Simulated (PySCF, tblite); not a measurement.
# C₂H₉ClGeSi: geometry, infrared bands and NMR shifts

Aim: predict the infrared bands and NMR shifts of C₂H₉ClGeSi (`[SiH3][C@H](Cl)[CH2][GeH3]`).

Programs: tblite 0.8.0 and PySCF 2.14.0, with density-fitted response routines of our own. Each step states its level of theory. These are calculated values for one molecule in the gas phase, unless marked as measured. Atoms are numbered from 0 throughout.

## 1. Starting geometry

14 atoms, charge 0, multiplicity 1; geometry from: force field or distance geometry start.

Bonds of the start (Å): Si0–C1 1.88, C1–Cl2 1.78, C1–C3 1.53, C3–Ge4 1.96, Si0–H5 1.47, Si0–H6 1.47, Si0–H7 1.46, C1–H8 1.12, C3–H9 1.11, C3–H10 1.10, Ge4–H11 1.55, Ge4–H12 1.55, Ge4–H13 1.55.

## 2. Optimising the geometry with GFN2-xTB

What the job is given:

```
{"job": {"kind": "relax", "xc": "GFN2-xTB", "basis": "xTB"}, "charge": 0, "multiplicity": 1}
Si     2.247600     0.423300    -0.207200
C      0.605600    -0.462800     0.030300
Cl     0.537500    -1.816800    -1.125900
C     -0.563300     0.505200    -0.159200
Ge    -2.255600    -0.330900     0.374700
H      2.289800     0.977300    -1.570800
H      2.351500     1.522400     0.766900
H      3.355900    -0.513000    -0.008200
H      0.602400    -0.883100     1.072200
H     -0.427500     1.394600     0.493000
H     -0.630800     0.821700    -1.212600
H     -3.400700     0.704400     0.221200
H     -2.172000    -0.795200     1.852500
H     -2.541000    -1.547600    -0.549100
```

On the command line:

```bash
OMP_NUM_THREADS=1 python probes_run.py task.json out
```

One launch serves the whole session: the jobs run in the order shown.

The program printed:

```text
step      E/eV     max force
  0    -464.08606    1.056
  1    -464.15455    0.625
  2    -464.22434    0.649
  3    -464.23961    0.318
  4    -464.24909    0.208
  5    -464.25261    0.208
  6    -464.25698    0.194
  7    -464.25995    0.151
  8    -464.26295    0.136
  9    -464.26503    0.105
 10    -464.26655    0.106
 11    -464.26779    0.088
 12    -464.26910    0.097
 13    -464.27024    0.086
 14    -464.27093    0.070
 15    -464.27134    0.070
 16    -464.27184    0.072
 17    -464.27271    0.110
 18    -464.27406    0.132
 19    -464.27559    0.105
 20    -464.27677    0.075
 21    -464.27761    0.068
 22    -464.27841    0.085
 23    -464.27954    0.114
 24    -464.28092    0.107
 25    -464.28224    0.090
 26    -464.28335    0.106
 27    -464.28446    0.093
 28    -464.28570    0.109
 29    -464.28693    0.085
 30    -464.28812    0.086
 31    -464.28945    0.099
 32    -464.29109    0.111
 33    -464.29284    0.106
 34    -464.29437    0.090
 35    -464.29560    0.097
 36    -464.29684    0.113
 37    -464.29820    0.101
 38    -464.29946    0.087
 39    -464.30059    0.087
 40    -464.30193    0.103
 41    -464.30384    0.145
 42    -464.30598    0.152
 43    -464.30758    0.095
 44    -464.30870    0.081
 45    -464.30972    0.091
 46    -464.31115    0.144
 47    -464.31321    0.218
 48    -464.31586    0.166
 49    -464.31849    0.072
 50    -464.31904    0.067
 51    -464.32006    0.083
 52    -464.32142    0.094
 53    -464.32295    0.099
 54    -464.32393    0.064
 55    -464.32453    0.074
 56    -464.32505    0.067
 57    -464.32559    0.072
 58    -464.32608    0.051
 59    -464.32639    0.049
 60    -464.32665    0.057
 61    -464.32702    0.056
 62    -464.32750    0.068
 63    -464.32790    0.052
 64    -464.32811    0.034
 65    -464.32824    0.034
 66    -464.32842    0.039
 67    -464.32869    0.047
 68    -464.32899    0.042
 69    -464.32918    0.034
 70    -464.32928    0.030
 71    -464.32937    0.025
 72    -464.32953    0.035
 73    -464.32979    0.055
 74    -464.33011    0.058
 75    -464.33038    0.038
 76    -464.33051    0.024
 77    -464.33059    0.023
 78    -464.33069    0.030
 79    -464.33085    0.049
 80    -464.33108    0.056
 81    -464.33134    0.044
 82    -464.33154    0.031
 83    -464.33170    0.031
 84    -464.33184    0.034
 85    -464.33202    0.039
 86    -464.33225    0.046
 87    -464.33246    0.031
 88    -464.33261    0.025
 89    -464.33268    0.017
 90    -464.33272    0.017
 91    -464.33277    0.018
 92    -464.33284    0.026
 93    -464.33291    0.026
 94    -464.33297    0.015
 95    -464.33299    0.010
```

The steps of the relaxation: (not every step is listed)

```tsv
step	energy from step 0 (eV)	largest force (eV/Å)
0	0.0000	1.0561
1	-0.0685	0.6249
2	-0.1383	0.6494
3	-0.1536	0.3183
4	-0.1630	0.2078
5	-0.1666	0.2082
6	-0.1709	0.1936
7	-0.1739	0.1514
8	-0.1769	0.1358
16	-0.1858	0.0717
24	-0.1949	0.1070
32	-0.2050	0.1110
40	-0.2159	0.1025
48	-0.2298	0.1659
56	-0.2390	0.0671
64	-0.2421	0.0335
72	-0.2435	0.0355
80	-0.2450	0.0562
88	-0.2466	0.0253
90	-0.2467	0.0175
91	-0.2467	0.0185
92	-0.2468	0.0262
93	-0.2469	0.0260
94	-0.2469	0.0149
95	-0.2469	0.0097
```

Close pairs (by a distance rule), those that changed most:

```tsv
bond	before (Å)	after (Å)	change (Å)
Ge4–H13	1.554	1.491	-0.064
Ge4–H12	1.551	1.494	-0.058
Ge4–H11	1.551	1.501	-0.051
C1–H8	1.123	1.092	-0.031
Si0–C1	1.881	1.910	+0.030
C3–Ge4	1.962	1.983	+0.021
C3–H9	1.111	1.091	-0.020
C1–C3	1.529	1.514	-0.016
```

The end geometry stands in the next job.

## 3. Vibrational analysis with GFN2-xTB

What the job is given:

```
{"job": {"kind": "ir", "xc": "GFN2-xTB", "basis": "xTB"}, "charge": 0, "multiplicity": 1}
Si     2.312725     0.395191    -0.322386
C      0.629494    -0.275819     0.282655
Cl     0.363679    -1.838972    -0.547974
C     -0.567916     0.601199    -0.013678
Ge    -2.251053    -0.425950     0.196679
H      2.199784     0.605859    -1.762907
H      2.564423     1.662072     0.368232
H      3.329989    -0.599927     0.000161
H      0.647411    -0.523904     1.345969
H     -0.548978     1.466375     0.651482
H     -0.512373     0.982589    -1.035168
H     -3.384861     0.511425     0.493239
H     -2.151701    -1.372423     1.348058
H     -2.631302    -1.188189    -1.026528
```

The program printed:

```text
mode    cm-1     km/mol
  1      73.0      0.76
  2     120.4      1.49
  3     127.9      0.41
  4     151.7      2.31
  5     192.8      0.70
  6     231.0      0.72
  7     330.8      2.38
  8     472.9     31.44
  9     493.8     36.71
 10     523.6     17.90
 11     553.9    112.82
 12     626.8     51.28
 13     642.2     86.99
 14     759.5    145.23
 15     766.9    256.43
 16     773.4    564.63
 17     782.3     41.13
 18     784.7     98.49
 19     809.7    130.66
 20     864.3    101.64
 21     882.1     92.26
 22    1046.2      8.14
 23    1118.0     23.27
 24    1158.6     23.32
 25    1205.7      5.19
 26    1286.0      6.02
 27    1460.7      1.09
 28    1979.6    178.61
 29    2059.5    478.28
 30    2094.5    371.10
 31    2260.7    315.04
 32    2299.4    188.48
 33    2309.1    276.47
 34    2933.5     14.10
 35    2951.9     49.65
 36    2967.2     18.50
```

The strongest bands and the atoms that carry them (share of the mass-weighted mode):

```tsv
cm⁻¹	km/mol	atoms
767	256.4	H5 40 %, H6 26 %, H7 14 %
773	564.6	H5 23 %, H6 16 %, H13 16 %, H12 12 %
1980	178.6	H11 61 %, H12 23 %, H13 15 %
2060	478.3	H12 47 %, H11 37 %, H13 15 %
2094	371.1	H13 69 %, H12 29 %
2261	315.0	H6 97 %
2299	188.5	H5 93 %
2309	276.5	H7 93 %
```

## 4. Nuclear shieldings: PBE0/pcSseg-1

The job, as its differences from that of step 3:

```diff
@@ -1,2 +1,2 @@
-{"job": {"kind": "ir", "xc": "GFN2-xTB", "basis": "xTB"}, "charge": 0, "multiplicity": 1}
+{"job": {"kind": "nmr", "xc": "PBE0", "basis": "pcSseg-1"}, "charge": 0, "multiplicity": 1}
 Si     2.312725     0.395191    -0.322386
```

Level: GIAO PBE0/pcSseg-1 NMR shielding, non-relativistic, gas phase.

The program printed:

```text
coarse grid: 52752 points
cycle   1  E = -2907.3496641064  dE = -4.555e-01  |g| = 8.560e-01  |ddm| = 3.382e+00
cycle   2  E = -2907.3398132233  dE =  9.851e-03  |g| = 8.311e-01  |ddm| = 8.243e-01
cycle   3  E = -2907.4002837751  dE = -6.047e-02  |g| = 7.910e-02  |ddm| = 4.887e-01
cycle   4  E = -2907.4010572358  dE = -7.735e-04  |g| = 2.154e-02  |ddm| = 7.522e-02
cycle   5  E = -2907.4011755556  dE = -1.183e-04  |g| = 4.809e-03  |ddm| = 2.643e-02
cycle   6  E = -2907.4011803594  dE = -4.804e-06  |g| = 1.588e-03  |ddm| = 5.555e-03
final grid: 107480 points
cycle   7  E = -2907.4011394930  dE =  5.844e-07  |g| = 2.234e-03  |ddm| = 3.501e-03
cycle   8  E = -2907.4011378627  dE =  1.630e-06  |g| = 3.357e-03  |ddm| = 4.882e-03
cycle   9  E = -2907.4011407643  dE = -2.902e-06  |g| = 1.743e-04  |ddm| = 3.011e-03
cycle  10  E = -2907.4011407718  dE = -7.526e-09  |g| = 2.054e-05  |ddm| = 2.337e-04
cycle  11  E = -2907.4011407719  dE = -6.185e-11  |g| = 3.566e-06  |ddm| = 1.636e-05
converged SCF energy = -2907.4011407719

GIAO shielding tensors (ppm)
atom      isotropic    diamagn.    paramagn.     s11        s22        s33       span
  0 Si     407.402     879.303    -471.901    369.187    391.108    461.912     92.725
  1 C      137.936     250.808    -112.871    104.337    138.454    171.019     66.682
  2 Cl     788.397    1148.915    -360.518    579.912    773.193   1012.087    432.175
  3 C      163.818     250.307     -86.489    137.059    163.699    190.696     53.636
  4 Ge    1569.158    2754.051   -1184.893   1477.687   1554.299   1675.487    197.800
  5 H       27.888      28.820      -0.932     24.597     26.845     32.220      7.623
  6 H       27.651      28.658      -1.007     23.886     25.570     33.496      9.609
  7 H       27.566      28.591      -1.025     23.668     25.690     33.341      9.674
  8 H       28.070      31.617      -3.546     24.873     26.148     33.189      8.316
  9 H       30.221      31.270      -1.049     23.670     29.070     37.924     14.254
 10 H       29.974      31.370      -1.396     24.982     30.048     34.893      9.910
 11 H       28.227      28.439      -0.213     21.491     22.426     40.764     19.273
 12 H       28.035      28.951      -0.915     20.946     24.256     38.904     17.958
 13 H       27.701      28.842      -1.140     20.338     24.057     38.709     18.371
```

It took 24 s on 1 thread of Arm Neoverse V2, shared host; peak memory 0.82 GiB.

The references, computed at this level on geometries of the same kind, shield at (ppm): ¹H TMS 31.72, ¹³C TMS 186.9, ²⁹Si TMS 349.2, ⁷³Ge GeMe4 1331, ³⁵Cl HCl 950. Their shielding less the atom's gives the shift. The references are single molecules in the gas phase. Atoms listed in one row are averaged.

```tsv
atoms	environment	σ (ppm)	δ (ppm)
C1	sp3 CH bonded to Cl and Si	137.9	49.0
C3	sp3 CH2 bonded to Ge	163.8	23.1
H5, H6, H7	hydrogen on a silicon bonded to C	27.70	4.02
H11, H12, H13	hydrogen on a germanium bonded to C	27.99	3.73
H8	hydrogen on an sp3 CH bonded to Cl and Si	28.07	3.65
H10	hydrogen on an sp3 CH2 bonded to Ge	29.97	1.74
H9	hydrogen on an sp3 CH2 bonded to Ge	30.22	1.50
Si0	silicon bonded to C, 3 H	407.4	-58.2
Cl2	chlorine bonded to C	788	161
Ge4	germanium bonded to C, 3 H	1569	-238
```

The run also stored atomic charges by several schemes (e):

```tsv
atoms	Mulliken	IAO	Hirshfeld	ESP fit
Si0	0.57	0.61	0.31	0.34
C1	-0.49	-0.35	-0.08	-0.29
Cl2	-0.13	-0.10	-0.03	-0.12
C3	-0.45	-0.50	-0.15	-0.23
Ge4	0.24	0.47	0.28	0.28
```

Mayer bond orders: Si0–C1 0.83, C1–Cl2 0.96, C1–C3 0.98, C3–Ge4 0.90.

## 5. Summary of results

| quantity | value |
| --- | --- |
| strongest single infrared mode (GFN2-xTB) | 773 cm⁻¹, 565 km/mol |
| zero-point energy (GFN2-xTB) | 57.3 kcal/mol |
| ¹³C shifts against TMS (PBE0/pcSseg-1) | 49.0, 23.1 ppm |
| ¹H shifts against TMS (PBE0/pcSseg-1, means over atoms taken as alike) | 4.02, 3.73, 3.65, 1.74, 1.50 ppm |
| ²⁹Si shifts against TMS (PBE0/pcSseg-1) | -58.2 ppm |
| ³⁵Cl shifts against HCl (PBE0/pcSseg-1) | 161 ppm |
| ⁷³Ge shifts against GeMe4 (PBE0/pcSseg-1) | -238 ppm |

In words: Relaxing lowered the energy by 0.247 eV in 95 steps; the close pair that moved most is Ge4–H13, from 1.554 to 1.491 Å. All 36 modes are real, so the xTB geometry is a minimum. The strongest single mode, at 773 cm⁻¹, is spread over several atoms, H5, H6, H13, H12 among them. GFN2-xTB is a fitted tight-binding method: band positions and strengths are rough. Its intensities can rank the bands wrongly. The most deshielded carbon is C1 (sp3 CH bonded to Cl and Si), at 49.0 ppm: pulled downfield by the heteroatom. At PBE0/pcSseg-1: Shielding is most anisotropic at Cl2 (span 432 ppm, paramagnetic term -361 ppm). Spin-orbit coupling is left out, which matters for shieldings and couplings at and beside the heavy atoms.
